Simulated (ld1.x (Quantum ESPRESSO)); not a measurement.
# Zr: generating and testing an ultrasoft potential

Aim: build the potential from the settings below, then test how well it stands in for the atom: other configurations, scattering, ghost states and the plane-wave cutoff that it needs.

The numbers are computed with ld1.x (Quantum ESPRESSO) 7.5 (LDA (PW92), scalar-relativistic, spin-unpolarised reference atom).

## (1) Starting point

Typed settings, in words:

* element: zirconium (Zr, Z = 40)
* type: ultrasoft
* frozen core: [Ar] 3d10
* valence charge: 12
* reference configuration: 4s2 4p6 4d2 5s2 5p0
* partial waves: 4s (bound): rcut 1.55, rcutus 1.75 bohr; 5s (bound): rcut 1.55, rcutus 1.75 bohr; 4p (bound): rcut 1.80, rcutus 2.05 bohr; 5p (bound, empty): rcut 1.80, rcutus 2.05 bohr; 4d (bound): rcut 2.35, rcutus 2.80 bohr; 4d channel at 0.35 Ry: rcut 2.35, rcutus 2.80 bohr
* local potential: all-electron potential smoothed inside 2.35 bohr (lloc = -2)
* core correction: a·sin(br)/r model core inside 1.60 bohr
* augmentation charge: PSQ, inside the norm-conserving radii

The outer shells as boxes (Hund's rule for the drawing; the calculation is spin-unpolarised):

```
[Ar] core
3d [↑↓][↑↓][↑↓][↑↓][↑↓]
4s [↑↓]
4p [↑↓][↑↓][↑↓]
4d [↑ ][↑ ][  ][  ][  ]
5s [↑↓]
5p [  ][  ][  ]
```

## (2) Generating the potential

Zr.in

```
 &input
   title='Zr', zed=40., rel=1, dft='PW', iswitch=3,
   config='[Kr] 4d2 5s2 5p0',
   nld=3, rlderiv=3.05, eminld=-6.0, emaxld=5.0, deld=0.02
 /
 &inputp
   pseudotype=3, tm=.true., lloc=-2, rcloc=2.35,
   nlcc=.true., rcore=1.60,
   which_augfun='PSQ', rmatch_augfun_nc=.true.,
   file_pseudopw='Zr.UPF', file_wfcaegen='ae.wfc', file_wfcncgen='nc.wfc', file_beta='beta', file_chi='chi', file_wfcusgen='us.wfc'
 /
6
4S  1  0   2.00   0.00  1.55  1.75  0.0
5S  2  0   2.00   0.00  1.55  1.75  0.0
4P  2  1   6.00   0.00  1.80  2.05  0.0
5P  3  1   0.00   0.00  1.80  2.05  0.0
4D  3  2   2.00   0.00  2.35  2.80  0.0
4D  3  2   0.00   0.35  2.35  2.80  0.0
 &test
   configts(1)='4s2 4p6 4d2 5s2 5p0'
 /
```

Run with:

```bash
$ ld1.x < Zr.in > Zr.out
```

Output in Zr.out (without the banner and most projector matrices):

```text
     Program LD1 v.7.5
     --------------------------- All-electron run ----------------------------

     Zr
     scalar relativistic calculation

     atomic number is 40.00
     dft =PW   lsd =0 sic =0 latt =0  beta=0.20 tr2=1.0E-14
     Exchange-correlation= PW
                           (   1   4   0   0   0   0   0)
     mesh =1225 r(mesh) = 100.59681 a.u. xmin = -7.00 dx = 0.01250
     1 Ry =  13.60569312 eV, c = 137.03599908

     n l     nl                  e(Ry)          e(Ha)          e(eV)
     1 0     1S 1( 2.00)     -1308.2102      -654.1051    -17799.1068
     2 0     2S 1( 2.00)      -181.3056       -90.6528     -2466.7888
     2 1     2P 1( 6.00)      -161.8104       -80.9052     -2201.5425
     3 0     3S 1( 2.00)       -29.6663       -14.8332      -403.6310
     3 1     3P 1( 6.00)       -23.3162       -11.6581      -317.2332
     4 0     4S 1( 2.00)        -4.0070        -2.0035       -54.5181
     4 1     4P 1( 6.00)        -2.3891        -1.1945       -32.5053
     3 2     3D 1(10.00)       -12.8578        -6.4289      -174.9399
     4 2     4D 1( 2.00)        -0.2745        -0.1373        -3.7348
     5 0     5S 1( 2.00)        -0.3373        -0.1686        -4.5890
     5 1     5P 1( 0.00)        -0.1137        -0.0568        -1.5468

     final scf error:  5.0E-15 reached in  39 iterations

     Etot =   -7189.194867 Ry,   -3594.597433 Ha,  -97813.979155 eV

     Ekin =    7389.820771 Ry,    3694.910386 Ha,  100543.633645 eV
     Encl =  -17318.651260 Ry,   -8659.325630 Ha, -235632.254344 eV
     Eh   =    2959.453707 Ry,    1479.726853 Ha,   40265.418949 eV
     Exc  =    -219.818085 Ry,    -109.909042 Ha,   -2990.777405 eV

     normalization and overlap integrals

     s(1S/1S) =  1.000000  <r> =   0.0371  <r2> =    0.0019  r(max) =   0.0241
     s(2S/2S) =  1.000000  <r> =   0.1628  <r2> =    0.0312  r(max) =   0.1368
     s(2P/2P) =  1.000000  <r> =   0.1418  <r2> =    0.0246  r(max) =   0.1093
     s(3S/3S) =  1.000000  <r> =   0.4594  <r2> =    0.2420  r(max) =   0.4111
     s(3P/3P) =  1.000000  <r> =   0.4628  <r2> =    0.2497  r(max) =   0.4010
     s(4S/4S) =  1.000000  <r> =   1.2117  <r2> =    1.6672  r(max) =   1.0764
     s(4P/4P) =  1.000000  <r> =   1.3688  <r2> =    2.1547  r(max) =   1.1748
     s(3D/3D) =  1.000000  <r> =   0.4528  <r2> =    0.2482  r(max) =   0.3451
     s(4D/4D) =  1.000000  <r> =   2.2959  <r2> =    6.6010  r(max) =   1.6058
     s(5S/5S) =  1.000000  <r> =   3.6949  <r2> =   15.5984  r(max) =   3.1147
     s(5P/5P) =  1.000000  <r> =   5.0707  <r2> =   29.8276  r(max) =   4.1521

     ------------------------ End of All-electron run ------------------------

     --------------------- Generating US pseudopotential ---------------------

      Generating local potential from pseudized AE potential:
      Matching radius rcloc =   2.3500
      Enforcing V''(0)=0 (lloc=-2)

      Local pseudo, rcloc= 2.366 Estimated cut-off energy=     5.75 Ry

      Computing core charge for nlcc:

       r > 1.61 : true rho core
       r < 1.61 : rho core = a sin(br)/r    a=   0.06  b=   1.80

      Integrated core pseudo-charge :   0.06
      Wfc-us  4S rcutus= 1.753  Estimated cut-off energy=    17.30 Ry
      Wfc-us  5S rcutus= 1.753  Estimated cut-off energy=    33.66 Ry
      Wfc-us  4P rcutus= 2.036  Estimated cut-off energy=    20.25 Ry
      Wfc-us  5P rcutus= 2.036  Estimated cut-off energy=    36.76 Ry
      Wfc-us  4D rcutus= 2.818  Estimated cut-off energy=    14.59 Ry
      Wfc-us  4D rcutus= 2.818  Estimated cut-off energy=    22.44 Ry

     Q pseudized with Bessel functions
     Expected ecutrho=     451.4653 due to l1=  0   l2=  1

     ------------------- End of pseudopotential generation -------------------

     [... the all-electron block is printed once more ...]


     Computing logarithmic derivative in   3.05687
     Computing logarithmic derivative in   3.05687
     Computing the partial wave expansion
     R is outside the sphere for l=    0 j= 0.00
     R is outside the sphere for l=    0 j= 0.00
     R is outside the sphere for l=    1 j= 0.00
     R is outside the sphere for l=    1 j= 0.00
     R is outside the sphere for l=    2 j= 0.00
     R is outside the sphere for l=    2 j= 0.00

     ---------------------- Testing the pseudopotential ----------------------

     Zr
     scalar relativistic calculation

     atomic number is 40.00   valence charge is 12.00
     dft =PW   lsd =0 sic =0 latt =0  beta=0.20 tr2=1.0E-14
     mesh =1225 r(mesh) = 100.59681 xmin = -7.00 dx = 0.01250

     n l     nl             e AE (Ry)        e PS (Ry)    De AE-PS (Ry)
     1 0     4S   1( 2.00)       -4.00700       -4.00698       -0.00003
     2 1     4P   1( 6.00)       -2.38909       -2.38907       -0.00002
     3 2     4D   1( 2.00)       -0.27451       -0.27449       -0.00001
     2 0     5S   1( 2.00)       -0.33729       -0.33728       -0.00000
     3 1     5P   1( 0.00)       -0.11369       -0.11369       -0.00000

     eps = 8.6E-16  iter =  6

     Etot =   -7189.194867 Ry,   -3594.597433 Ha,  -97813.979155 eV
     Etotps =   -94.258011 Ry,     -47.129005 Ha,   -1282.445566 eV

     Ekin =      28.278745 Ry,      14.139373 Ha,     384.751929 eV
     Encl =    -163.508769 Ry,     -81.754385 Ha,   -2224.650134 eV
     Ehrt =      74.050272 Ry,      37.025136 Ha,    1007.505280 eV
     Ecxc =     -11.178204 Ry,      -5.589102 Ha,    -152.087211 eV
     (Ecc =      -0.017918 Ry,      -0.008959 Ha,      -0.243790 eV)
     Epseu=     -21.900055 Ry,     -10.950028 Ha,    -297.965430 eV

     ---------------------- End of pseudopotential test ----------------------
```

Run time: 2.4 s. Hardware: 1 thread of Neoverse-V2, shared host. (Generation and the later configuration tests together.)

Partial waves on a coarse radial grid (AE all-electron, PS pseudo):

```
r (bohr)    5s AE    5s PS
   0.140  -0.0882  -0.1467
   0.280   0.1433  -0.2754
   0.420   0.1320  -0.3710
   0.560  -0.0301  -0.4246
   0.700  -0.1823  -0.4337
   0.840  -0.2644  -0.4021
   0.980  -0.2735  -0.3379
   1.120  -0.2273  -0.2514
   1.260  -0.1464  -0.1523
   1.400  -0.0483  -0.0484
   1.540   0.0544   0.0549
   1.680   0.1537   0.1537
   1.820   0.2445   0.2445
   1.960   0.3244   0.3244
   2.100   0.3924   0.3924
   2.240   0.4486   0.4486
   2.380   0.4936   0.4936
   2.520   0.5284   0.5284
   2.660   0.5538   0.5538
   2.800   0.5711   0.5711
   2.940   0.5813   0.5813
   3.080   0.5854   0.5854
   3.220   0.5842   0.5842
   3.360   0.5787   0.5787
   3.500   0.5695   0.5695
   3.640   0.5573   0.5573
```

(Continued in part 2 of 2.)
